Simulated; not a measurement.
# ZnH2: a single point and what it writes

One self-consistent run on ZnH2 (a structure type of another compound, with these elements put in), nothing relaxed, to see its forces and stress, its levels, and how its atoms share the electrons.

Method: DFT, PBEsol, no spin polarisation, plane waves, PAW.

### 1 The cell

Symmetry: Pa-3, No. 205, cubic system. Conventional cell: a = 4.748 Å, b = 4.748 Å, c = 4.748 Å, α = 90.00°, β = 90.00°, γ = 90.00°. Zn (site symmetry -3) is surrounded by 6 H at 1.98 Å. Around H (site symmetry 3) lie 1 H at 1.92 Å and 3 Zn at 1.98 Å.

In its conventional cell, by symmetry (the run takes the cell typed in the input):

```cif
data_structure
_symmetry_space_group_name_H-M 'Pa-3'
_symmetry_Int_Tables_number 205
_cell_length_a 4.7477
_cell_length_b 4.7477
_cell_length_c 4.7477
_cell_angle_alpha 90.000
_cell_angle_beta 90.000
_cell_angle_gamma 90.000
_cell_volume 107.01
loop_
_atom_site_label
_atom_site_type_symbol
_atom_site_symmetry_multiplicity
_atom_site_Wyckoff_symbol
_atom_site_fract_x
_atom_site_fract_y
_atom_site_fract_z
_atom_site_occupancy
Zn1 Zn 4 a 0.00000 0.00000 0.00000 1
H1 H 8 c 0.38300 0.38300 0.38300 1
```

The run starts from a saved solution of this cell (checkpoint.read), perhaps found on another mesh.

### 2 The calculation

Contents of input.yaml:

```yaml
crystal:
  lattice:
    - [4.747671, 0.0, 0.0]
    - [0.0, 4.747671, 0.0]
    - [0.0, 0.0, 4.747671]
  atoms:
    - { symbol: Zn, position: [0.0, 0.0, 0.0] }
    - { symbol: Zn, position: [0.5, 0.0, 0.5] }
    - { symbol: Zn, position: [0.5, 0.5, 0.0] }
    - { symbol: Zn, position: [0.0, 0.5, 0.5] }
    - { symbol: H, position: [0.383, 0.383, 0.383] }
    - { symbol: H, position: [0.117, 0.617, 0.883] }
    - { symbol: H, position: [0.883, 0.117, 0.617] }
    - { symbol: H, position: [0.617, 0.883, 0.117] }
    - { symbol: H, position: [0.617, 0.617, 0.617] }
    - { symbol: H, position: [0.883, 0.383, 0.117] }
    - { symbol: H, position: [0.117, 0.883, 0.383] }
    - { symbol: H, position: [0.383, 0.117, 0.883] }
  symmetry: { tolerance: 0.0003 }
kpoints:
  mp_grid: { grid: [6, 6, 6], shift: [0, 0, 0] }
  band_path:
    path:
      - [0.0, 0.0, 0.0]
      - [0.0, 0.5, 0.0]
      - [0.5, 0.5, 0.0]
      - [0.0, 0.0, 0.0]
      - [0.5, 0.5, 0.5]
      - [0.0, 0.5, 0.0]
      - [0.5, 0.5, 0.5]
      - [0.5, 0.5, 0.0]
      - [0.5, 0.0, 0.0]
    npoints: 7
magnetization:
  spin_polarized: false
scf:
  occupations: { method: fermi_dirac }
  lower_state_search: "off"
  max_iter: 200
hamiltonian:
  pseudopotentials: { kind: paw }
  xc: pbesol
basis:
  ecutwfc: 420
  fft_grid_basis: typed
output:
  forces: true
  stress: true
  eigenvalues: true
  bader: true
  populations: true
  elf: true
  write_potential: true
  volumetric_format: npy
  dos:
    e_range: [-12, 8]
    de: 0.05
    projected: { site_lists: { H: [H], Zn: [Zn] } }
checkpoint:
  read: saved_state
```

Before running it: what results should come out? Wanted: largest force; pressure; gap; least direct gap; Bader charges.

As calculated:

| quantity | value |
| --- | --- |
| largest force | 0.489 eV/Å on H |
| pressure | -10.2 GPa |
| formation energy (elements from separate runs) | 0.31 eV/atom |
| gap (mesh and path) | 0.86 eV, indirect |
| least direct gap | 1.56 eV |
| Bader charges | Zn +0.74, H -0.37 e |

What this shows: There is a gap of 0.86 eV, with the least direct gap at 1.56 eV. A semilocal functional usually gives too small a gap. At the density minimum between H and H (1.92 Å) the ELF is 0.19 and the density 0.14 e/Å³, a closed-shell (ionic or weak) contact. H feels the largest force, 0.49 eV/Å, so the positions are not relaxed. The pressure of -10.2 GPa says the cell is too large.

Run time: the run behind this (12 atoms in its input) took 99 s of wall time on one thread (processor not recorded). The program was a development build.
